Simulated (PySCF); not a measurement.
# Changing the system itself: InTe

One physical setting of the base script is moved in each run, with the edits that it forces.

Program: PySCF 2.14.0. Level of theory: method and basis as typed in the scripts. These are calculated values, not measurements.

9 further runs of the same task are left out: 2 for a known fault of the program, 7 that didn't finish.

### Step 1. Where the work starts

InTe: 2 atoms, charge 0, spin multiplicity 2.

Bond lengths: In1–Te2 2.710 Å.

### Step 2. Base script

Contents of input.py:

```python
from pyscf import gto, scf
from pyscf.prop.polarizability import uhf as pol

mol = gto.M(
    atom='In 0 0 0; Te 0 0 2.71',
    basis='def2-svp',
    ecp={'In': 'def2-svp', 'Te': 'def2-svp'},
    charge=0,
    spin=1,
    symmetry=True,
    verbose=4,
)
mf = scf.UHF(mol)
mf.kernel()
print('polarizability (a.u.)')
print(pol.Polarizability(mf).polarizability().round(4))
mf.dip_moment()
print('orbital energies (hartree):', [e[max(0, n-3):n+3].round(4) for e, n in zip(mf.mo_energy, mol.nelec)])
```

Run with:

```console
$ OMP_NUM_THREADS=1 python input.py
```

The log of this run is left out.

In short: E(SCF) = -456.245644 Eh, ⟨S²⟩ = 0.795, μ = 4.70 D, α(xx, yy, zz) = 25.9, 25.9, 127.0 bohr³.

The bond length is a typed value, not an optimised one.

### Step 3. Bond 8.13 Å

Variant 1 changes bond length: 2.71 Å → 8.13 Å.

Edit input.py of step 2 so:

```diff
@@ -4,3 +4,3 @@
 mol = gto.M(
-    atom='In 0 0 0; Te 0 0 2.71',
+    atom='In 0 0 0; Te 0 0 8.13',
     basis='def2-svp',
```

Run with:

```console
$ OMP_NUM_THREADS=1 python input.py
```

Output (excerpt; [...] marks lines left out):

```text
[lines on the frontier levels of each cycle are left out]
PySCF version 2.14.0

[INPUT] verbose = 4
[INPUT] num. atoms = 2
[INPUT] num. electrons = 45
[INPUT] charge = 0
[INPUT] spin (= nelec alpha-beta = 2S) = 1
[INPUT] symmetry True subgroup None
[INPUT] Mole.unit = angstrom
[INPUT] Symbol           X                Y                Z      unit          X                Y                Z       unit  Magmom
[INPUT]  1 In     0.000000000000   0.000000000000   0.000000000000 AA    0.000000000000   0.000000000000   0.000000000000 Bohr   0.0
[INPUT]  2 Te     0.000000000000   0.000000000000   8.130000000000 AA    0.000000000000   0.000000000000  15.363473392714 Bohr   0.0

nuclear repulsion = 32.8050817101697
point group symmetry = Coov
symmetry origin: [0.         0.         7.90990709]
symmetry axis x: [1. 0. 0.]
symmetry axis y: [0. 1. 0.]
symmetry axis z: [0. 0. 1.]
num. orbitals of irrep A1 = 20
num. orbitals of irrep E1x = 12
num. orbitals of irrep E1y = 12
num. orbitals of irrep E2x = 4
num. orbitals of irrep E2y = 4
number of shells = 20
number of NR pGTOs = 122
number of NR cGTOs = 52
basis = def2-svp
ecp = {'In': 'def2-svp', 'Te': 'def2-svp'}

******** <class 'pyscf.scf.uhf_symm.SymAdaptedUHF'> ********
method = SymAdaptedUHF
initial guess = minao
damping factor = 0
level_shift factor = 0
DIIS = <class 'pyscf.scf.diis.CDIIS'>
diis_start_cycle = 1
diis_space = 8
diis_damp = 0
SCF conv_tol = 1e-09
SCF conv_tol_grad = None
SCF max_cycles = 50
direct_scf = True
direct_scf_tol = 1e-13
number electrons alpha = 23  beta = 22
Freeze 0 electrons in irreps []
    45 free electrons in irreps A1 E1x E1y E2x E2y
Set gradient conv threshold to 3.16228e-05
init E= -406.04958750673

cycle= 1 E= -454.160907921483  delta_E= -48.1  |g|= 1.56  |ddm|= 9.62
cycle= 2 E= -446.053279254132  delta_E= 8.11  |g|=  1.4  |ddm|= 8.71

cycle= 3 E= -453.203015240653  delta_E= -7.15  |g|= 0.94  |ddm|= 13.5
cycle= 4 E= -455.308804537035  delta_E= -2.11  |g|= 0.388  |ddm|= 9.87
cycle= 5 E= -452.020206949052  delta_E= 3.29  |g|=  0.8  |ddm|= 2.74

cycle= 6 E= -455.051100827397  delta_E= -3.03  |g|= 0.462  |ddm|= 1.48

cycle= 7 E= -455.101868216668  delta_E= -0.0508  |g|= 0.411  |ddm|= 0.192

cycle= 8 E= -455.315990954528  delta_E= -0.214  |g|= 0.384  |ddm|= 2.19

cycle= 9 E= -455.339300004214  delta_E= -0.0233  |g|= 0.352  |ddm|= 0.122

cycle= 10 E= -455.879686188201  delta_E= -0.54  |g|= 0.176  |ddm|= 1.76
[... 20 lines of further cycles left out ...]
cycle= 31 E= -456.038732114145  delta_E= 0.0298  |g|= 0.164  |ddm|= 0.234
cycle= 32 E= -456.089316535465  delta_E= -0.0506  |g|= 0.0744  |ddm|= 0.455
cycle= 33 E= -456.089929727883  delta_E= -0.000613  |g|= 0.0699  |ddm|= 0.0405
cycle= 34 E= -456.095381575869  delta_E= -0.00545  |g|= 0.0326  |ddm|= 0.165
cycle= 35 E= -456.096706864337  delta_E= -0.00133  |g|= 0.00538  |ddm|= 0.15
cycle= 36 E= -456.096753953341  delta_E= -4.71e-05  |g|= 0.00089  |ddm|= 0.025
cycle= 37 E= -456.096755459149  delta_E= -1.51e-06  |g|= 0.000333  |ddm|= 0.00392
cycle= 38 E= -456.09675560541  delta_E= -1.46e-07  |g|= 4.95e-05  |ddm|= 0.00121
cycle= 39 E= -456.096755611713  delta_E= -6.3e-09  |g|= 1.37e-05  |ddm|= 0.000236
cycle= 40 E= -456.096755612094  delta_E= -3.81e-10  |g|= 3.37e-06  |ddm|= 5.23e-05
Extra cycle  E= -456.096755612112  delta_E= -1.78e-11  |g|= 1.53e-06  |ddm|= 7.64e-06
converged SCF energy = -456.096755612112  <S^2> = 2.7612606  2S+1 = 3.4705969
polarizability (a.u.)
Isotropic polarizability 49.9516746893
Polarizability anisotropy 2.79544345501
[[49.0199 -0.     -0.    ]
 [-0.     49.0199 -0.    ]
 [-0.     -0.     51.8153]]
Dipole moment(X, Y, Z, Debye):  0.00000,  0.00000,  0.03263
orbital energies (hartree): [array([-0.3073, -0.2468, -0.2468, -0.0162, -0.0056, -0.0056]), array([-0.3964, -0.3964, -0.3428, -0.0639,  0.054 ,  0.0827])]
```

Run time: 4.2 s. Hardware: 1 thread of AMD EPYC 7R43, shared host.

Outcome: E(SCF) = -456.096756 Eh (+4.0515 eV from the base), ⟨S²⟩ = 2.761, μ = 0.03 D (reversed against the base), α(xx, yy, zz) = 49.0, 49.0, 51.8 bohr³.

⟨S²⟩ = 2.76 against 0.75 for a pure state: the determinant is spin-contaminated.

### Step 4. Electric field 0.005 a.u.

Variant 2 changes electric field: none → 0.005 a.u.; point-group symmetry: on → off.

Edit input.py of step 2 so:

```diff
@@ -9,3 +9,2 @@
     spin=1,
-    symmetry=True,
     verbose=4,
@@ -13,2 +12,7 @@
 mf = scf.UHF(mol)
+field = 0.005  # electric field along z, atomic units
+h = mf.get_hcore() + field*mol.intor('int1e_r')[2]
+mf.get_hcore = lambda *args: h
+e_nuc = mol.energy_nuc() - field*mol.atom_charges() @ mol.atom_coords()[:, 2]
+mf.energy_nuc = lambda *args: e_nuc
 mf.kernel()
```

Run with:

```console
$ OMP_NUM_THREADS=1 python input.py
```

Output:

```text
[... 7 set-up lines left out, the same as in an earlier log ...]
[INPUT] symmetry False subgroup None
[... 3 set-up lines left out, the same as in an earlier log ...]
[INPUT]  2 Te     0.000000000000   0.000000000000   2.710000000000 AA    0.000000000000   0.000000000000   5.121157797571 Bohr   0.0
[... 1 set-up line left out, the same as in an earlier log ...]
nuclear repulsion = 98.4152451305092
[... 6 set-up lines left out, the same as in an earlier log ...]
******** <class 'pyscf.scf.uhf.UHF'> ********
method = UHF
[... 14 set-up lines left out, the same as in an earlier log ...]
init E= -405.921548646365
[... the frontier-level lines of each cycle are left out ...]

cycle= 1 E= -455.016704206225  delta_E= -49.1  |g|= 1.54  |ddm|= 9.71
cycle= 2 E= -454.3298965009  delta_E= 0.687  |g|= 1.27  |ddm|= 4.31
cycle= 3 E= -455.930957506139  delta_E= -1.6  |g|= 0.517  |ddm|= 2.77
cycle= 4 E= -456.217220250284  delta_E= -0.286  |g|= 0.0979  |ddm|= 0.993
cycle= 5 E= -456.232058958806  delta_E= -0.0148  |g|= 0.0377  |ddm|= 0.26
cycle= 6 E= -456.235770521812  delta_E= -0.00371  |g|= 0.0187  |ddm|= 0.128
cycle= 7 E= -456.237351717689  delta_E= -0.00158  |g|= 0.00846  |ddm|= 0.104
cycle= 8 E= -456.237718222255  delta_E= -0.000367  |g|= 0.00507  |ddm|= 0.045
cycle= 9 E= -456.237895490266  delta_E= -0.000177  |g|= 0.00303  |ddm|= 0.0326
cycle= 10 E= -456.237981514619  delta_E= -8.6e-05  |g|= 0.00116  |ddm|= 0.032
cycle= 11 E= -456.237991637811  delta_E= -1.01e-05  |g|= 0.000645  |ddm|= 0.00884
cycle= 12 E= -456.237994956497  delta_E= -3.32e-06  |g|= 0.000423  |ddm|= 0.00444
cycle= 13 E= -456.23799699557  delta_E= -2.04e-06  |g|= 0.00019  |ddm|= 0.00468
cycle= 14 E= -456.237997376736  delta_E= -3.81e-07  |g|= 7.1e-05  |ddm|= 0.00224
cycle= 15 E= -456.237997413977  delta_E= -3.72e-08  |g|= 3.08e-05  |ddm|= 0.000654
cycle= 16 E= -456.237997418962  delta_E= -4.99e-09  |g|= 9.68e-06  |ddm|= 0.00024
cycle= 17 E= -456.237997419321  delta_E= -3.58e-10  |g|= 3.89e-06  |ddm|= 6.27e-05
Extra cycle  E= -456.237997419344  delta_E= -2.34e-11  |g|= 2.05e-06  |ddm|= 1.08e-05
converged SCF energy = -456.237997419344  <S^2> = 0.7953879  2S+1 = 2.0448843
polarizability (a.u.)
Isotropic polarizability 70.5246144672
Polarizability anisotropy 91.8564549056
[[ 39.9058   0.       0.    ]
 [  0.      39.9058   0.    ]
 [  0.       0.     131.7623]]
Dipole moment(X, Y, Z, Debye):  0.00000, -0.00000, -3.06014
orbital energies (hartree): [array([-0.3207, -0.2826, -0.2826,  0.0174,  0.0174,  0.0864]), array([-0.4002, -0.2679, -0.2679, -0.0308,  0.024 ,  0.024 ])]
```

Wall time 3.9 s (1 thread of AMD EPYC 7R43, shared host).

Result: E(SCF) = -456.237997 Eh (+0.2081 eV from the base), ⟨S²⟩ = 0.795, μ = 3.06 D, α(xx, yy, zz) = 39.9, 39.9, 131.8 bohr³.

### Step 5. Electric field 0.01 a.u.

Variant 3 changes electric field: none → 0.01 a.u.; point-group symmetry: on → off.

Edit input.py of step 2 so:

```diff
@@ -9,3 +9,2 @@
     spin=1,
-    symmetry=True,
     verbose=4,
@@ -13,2 +12,7 @@
 mf = scf.UHF(mol)
+field = 0.01  # electric field along z, atomic units
+h = mf.get_hcore() + field*mol.intor('int1e_r')[2]
+mf.get_hcore = lambda *args: h
+e_nuc = mol.energy_nuc() - field*mol.atom_charges() @ mol.atom_coords()[:, 2]
+mf.energy_nuc = lambda *args: e_nuc
 mf.kernel()
```

Run with:

```console
$ OMP_NUM_THREADS=1 python input.py
```

Output:

```text
[... 36 set-up lines left out, the same as in an earlier log ...]
init E= -405.962803328834
[... the frontier-level lines of each cycle are left out ...]

cycle= 1 E= -455.019039678968  delta_E= -49.1  |g|= 1.53  |ddm|=  9.7
cycle= 2 E= -454.270329589526  delta_E= 0.749  |g|= 1.27  |ddm|= 4.39
cycle= 3 E= -455.893890039834  delta_E= -1.62  |g|= 0.54  |ddm|= 2.93
cycle= 4 E= -456.211403615096  delta_E= -0.318  |g|= 0.102  |ddm|= 1.02
cycle= 5 E= -456.227546330498  delta_E= -0.0161  |g|= 0.0383  |ddm|= 0.266
cycle= 6 E= -456.23128957803  delta_E= -0.00374  |g|= 0.0189  |ddm|= 0.126
cycle= 7 E= -456.232904705689  delta_E= -0.00162  |g|= 0.00881  |ddm|= 0.102
cycle= 8 E= -456.233300154694  delta_E= -0.000395  |g|= 0.00534  |ddm|= 0.0451
cycle= 9 E= -456.233503665227  delta_E= -0.000204  |g|= 0.00324  |ddm|= 0.0345
cycle= 10 E= -456.233607261874  delta_E= -0.000104  |g|= 0.00153  |ddm|= 0.0332
cycle= 11 E= -456.233627951351  delta_E= -2.07e-05  |g|= 0.000999  |ddm|= 0.0119
cycle= 12 E= -456.233638854893  delta_E= -1.09e-05  |g|= 0.000675  |ddm|= 0.00882
cycle= 13 E= -456.233646210517  delta_E= -7.36e-06  |g|= 0.000281  |ddm|= 0.0107
cycle= 14 E= -456.233647275636  delta_E= -1.07e-06  |g|= 9.82e-05  |ddm|= 0.00453
cycle= 15 E= -456.233647349578  delta_E= -7.39e-08  |g|= 3.58e-05  |ddm|= 0.00104
cycle= 16 E= -456.233647356662  delta_E= -7.08e-09  |g|= 1.22e-05  |ddm|= 0.000324
cycle= 17 E= -456.233647357182  delta_E= -5.2e-10  |g|= 3.56e-06  |ddm|= 7.71e-05
Extra cycle  E= -456.233647357204  delta_E= -2.26e-11  |g|= 1.9e-06  |ddm|= 9.39e-06
converged SCF energy = -456.233647357204  <S^2> = 0.79872503  2S+1 = 2.0481455
polarizability (a.u.)
Isotropic polarizability 75.8802608703
Polarizability anisotropy 92.5774574118
[[ 45.0211   0.       0.    ]
 [  0.      45.0211   0.    ]
 [  0.       0.     137.5986]]
Dipole moment(X, Y, Z, Debye): -0.00000, -0.00000, -1.35025
orbital energies (hartree): [array([-0.3115, -0.2707, -0.2707,  0.0234,  0.0234,  0.0884]), array([-0.3924, -0.2534, -0.2534, -0.0232,  0.0285,  0.0285])]
```

It took 4 s on 1 thread of AMD EPYC 7R43, shared host.

This run: E(SCF) = -456.233647 Eh (+0.3264 eV from the base), ⟨S²⟩ = 0.799, μ = 1.35 D, α(xx, yy, zz) = 45.0, 45.0, 137.6 bohr³.

### Step 6. Bond 2.168 Å

Variant 4 changes bond length: 2.71 Å → 2.168 Å.

Edit input.py of step 2 so:

```diff
@@ -4,3 +4,3 @@
 mol = gto.M(
-    atom='In 0 0 0; Te 0 0 2.71',
+    atom='In 0 0 0; Te 0 0 2.168',
     basis='def2-svp',
```

Run with:

```console
$ OMP_NUM_THREADS=1 python input.py
```

Output (excerpt; [...] marks lines left out):

```text
[lines on the frontier levels of each cycle are left out]
[... 11 set-up lines left out, the same as in an earlier log ...]
[INPUT]  2 Te     0.000000000000   0.000000000000   2.168000000000 AA    0.000000000000   0.000000000000   4.096926238057 Bohr   0.0
[... 1 set-up line left out, the same as in an earlier log ...]
nuclear repulsion = 123.019056413137
[... 1 set-up line left out, the same as in an earlier log ...]
symmetry origin: [0.         0.         2.10930856]
[... 32 set-up lines left out, the same as in an earlier log ...]
init E= -406.071981986793

cycle= 1 E= -455.002215925633  delta_E= -48.9  |g|= 1.55  |ddm|= 9.86
cycle= 2 E= -455.643011626398  delta_E= -0.641  |g|= 0.901  |ddm|= 4.26
cycle= 3 E= -456.134111011731  delta_E= -0.491  |g|= 0.214  |ddm|= 1.51
cycle= 4 E= -456.170477556999  delta_E= -0.0364  |g|= 0.0546  |ddm|= 0.49
cycle= 5 E= -456.173525264481  delta_E= -0.00305  |g|= 0.0156  |ddm|= 0.129
cycle= 6 E= -456.174065468338  delta_E= -0.00054  |g|= 0.0051  |ddm|= 0.0695
cycle= 7 E= -456.174148242416  delta_E= -8.28e-05  |g|= 0.00194  |ddm|= 0.0291
cycle= 8 E= -456.174164425027  delta_E= -1.62e-05  |g|= 0.000925  |ddm|= 0.0116
cycle= 9 E= -456.174169722142  delta_E= -5.3e-06  |g|= 0.000404  |ddm|= 0.00776
cycle= 10 E= -456.17417076536  delta_E= -1.04e-06  |g|= 0.000214  |ddm|= 0.00327
cycle= 11 E= -456.174171116839  delta_E= -3.51e-07  |g|= 0.000134  |ddm|= 0.00167
cycle= 12 E= -456.174171304731  delta_E= -1.88e-07  |g|= 5.37e-05  |ddm|= 0.00151
cycle= 13 E= -456.174171328476  delta_E= -2.37e-08  |g|= 1.64e-05  |ddm|= 0.000592
cycle= 14 E= -456.174171329694  delta_E= -1.22e-09  |g|= 3e-06  |ddm|= 0.000134
cycle= 15 E= -456.174171329718  delta_E= -2.34e-11  |g|= 8.95e-07  |ddm|= 1.69e-05
Extra cycle  E= -456.174171329719  delta_E= -1.14e-12  |g|= 4.2e-07  |ddm|= 3.41e-06
converged SCF energy = -456.174171329719  <S^2> = 0.76665309  2S+1 = 2.0165843
polarizability (a.u.)
Isotropic polarizability 66.8596918976
Polarizability anisotropy 46.7793508399
[[51.2666 -0.     -0.    ]
 [-0.     51.2666 -0.    ]
 [-0.     -0.     98.0459]]
Dipole moment(X, Y, Z, Debye):  0.00000,  0.00000, -3.12369
orbital energies (hartree): [array([-0.3223, -0.3208, -0.3208,  0.0321,  0.0321,  0.1155]), array([-0.4096, -0.3193, -0.3193, -0.0216,  0.0548,  0.0548])]
```

Run time: 3.6 s. Hardware: 1 thread of AMD EPYC 7R43, shared host.

This run: E(SCF) = -456.174171 Eh (+1.9449 eV from the base), 15 cycles, ⟨S²⟩ = 0.767, μ = 3.12 D, α(xx, yy, zz) = 51.3, 51.3, 98.0 bohr³.

### Step 7. Electric field 0.2 a.u.

Variant 5 changes electric field: none → 0.2 a.u.; point-group symmetry: on → off.

Edit input.py of step 2 so:

```diff
@@ -9,3 +9,2 @@
     spin=1,
-    symmetry=True,
     verbose=4,
@@ -13,2 +12,7 @@
 mf = scf.UHF(mol)
+field = 0.2  # electric field along z, atomic units
+h = mf.get_hcore() + field*mol.intor('int1e_r')[2]
+mf.get_hcore = lambda *args: h
+e_nuc = mol.energy_nuc() - field*mol.atom_charges() @ mol.atom_coords()[:, 2]
+mf.energy_nuc = lambda *args: e_nuc
 mf.kernel()
```

Run with:

```console
$ OMP_NUM_THREADS=1 python input.py
```

Output:

```text
[... 36 set-up lines left out, the same as in an earlier log ...]
init E= -407.530481262631
[... the frontier-level lines of each cycle are left out ...]

cycle= 1 E= -457.817097308031  delta_E= -50.3  |g|= 1.36  |ddm|= 11.7
cycle= 2 E= -457.351425649012  delta_E= 0.466  |g|= 1.39  |ddm|= 6.14
cycle= 3 E= -459.049989304104  delta_E= -1.7  |g|= 0.284  |ddm|= 3.87
cycle= 4 E= -459.126791578171  delta_E= -0.0768  |g|= 0.0545  |ddm|= 1.14
cycle= 5 E= -459.130738025041  delta_E= -0.00395  |g|= 0.0174  |ddm|= 0.363
cycle= 6 E= -459.131595366233  delta_E= -0.000857  |g|= 0.00652  |ddm|= 0.169
cycle= 7 E= -459.131830202754  delta_E= -0.000235  |g|= 0.00414  |ddm|= 0.0816
cycle= 8 E= -459.131971019223  delta_E= -0.000141  |g|= 0.00304  |ddm|= 0.0778
cycle= 9 E= -459.132056975063  delta_E= -8.6e-05  |g|= 0.00261  |ddm|= 0.0619
cycle= 10 E= -459.132186855605  delta_E= -0.00013  |g|= 0.0018  |ddm|= 0.122
cycle= 11 E= -459.132276638646  delta_E= -8.98e-05  |g|= 0.000445  |ddm|= 0.215
cycle= 12 E= -459.132276977925  delta_E= -3.39e-07  |g|= 0.000186  |ddm|= 0.0226
cycle= 13 E= -459.132277359345  delta_E= -3.81e-07  |g|= 7.14e-05  |ddm|= 0.0118
cycle= 14 E= -459.132277383239  delta_E= -2.39e-08  |g|= 1.63e-05  |ddm|= 0.000811
cycle= 15 E= -459.132277384738  delta_E= -1.5e-09  |g|= 2.95e-06  |ddm|= 0.000731
cycle= 16 E= -459.132277384785  delta_E= -4.68e-11  |g|= 4.51e-07  |ddm|= 0.00013
Extra cycle  E= -459.132277384786  delta_E= -1.14e-12  |g|= 2.13e-07  |ddm|= 2.78e-06
converged SCF energy = -459.132277384786  <S^2> = 0.82240726  2S+1 = 2.071142
polarizability (a.u.)
Isotropic polarizability 73.4965582948
Polarizability anisotropy 41.1886941406
[[ 63.5539  -5.0544   0.    ]
 [ -5.0544  56.3012  -0.    ]
 [  0.      -0.     100.6345]]
Dipole moment(X, Y, Z, Debye): -0.00000,  0.00000, 72.36906
orbital energies (hartree): [array([-0.2148, -0.121 , -0.0908,  0.1686,  0.19  ,  0.1961]), array([-0.441 , -0.1947, -0.0719,  0.1098,  0.1617,  0.1851])]
```

It took 3.5 s on 1 thread of AMD EPYC 7R43, shared host.

The electric field (0.2 a.u.) was meant as a poor choice, so the numbers below may not describe InTe as the base run means it. Result: E(SCF) = -459.132277 Eh, ⟨S²⟩ = 0.822, μ = 72.37 D (reversed against the base), α(xx, yy, zz) = 63.6, 56.3, 100.6 bohr³.

### Step 8. Side by side

| run | E(SCF) (hartree) | from base (eV) | cycles | gap, α spin (eV) | SCF dipole (D) |
| --- | --- | --- | --- | --- | --- |
| base | -456.245644 | 0 | 17 | 8.36 | 4.70 |
| bond 8.13 Å | -456.096756 | +4.0515 | 40 | 6.27 | 0.03 |
| electric field 0.005 a.u. | -456.237997 | +0.2081 | 17 | 8.16 | 3.06 |
| electric field 0.01 a.u. | -456.233647 | +0.3264 | 17 | 8.00 | 1.35 |
| bond 2.168 Å | -456.174171 | +1.9449 | 15 | 9.60 | 3.12 |
| electric field 0.2 a.u. (poor choice) | -459.132277 | not comparable | 16 | 7.06 | 72.37 |

**Reading.** Of the runs whose energies can be compared, “bond 8.13 Å” moves the SCF energy most (+4.051 eV). With bond 8.13 Å the frontier gap moves by over 1.5 eV, which can mean another electronic state rather than the bond length alone. Rows marked «poor choice» come from settings spoiled on purpose.
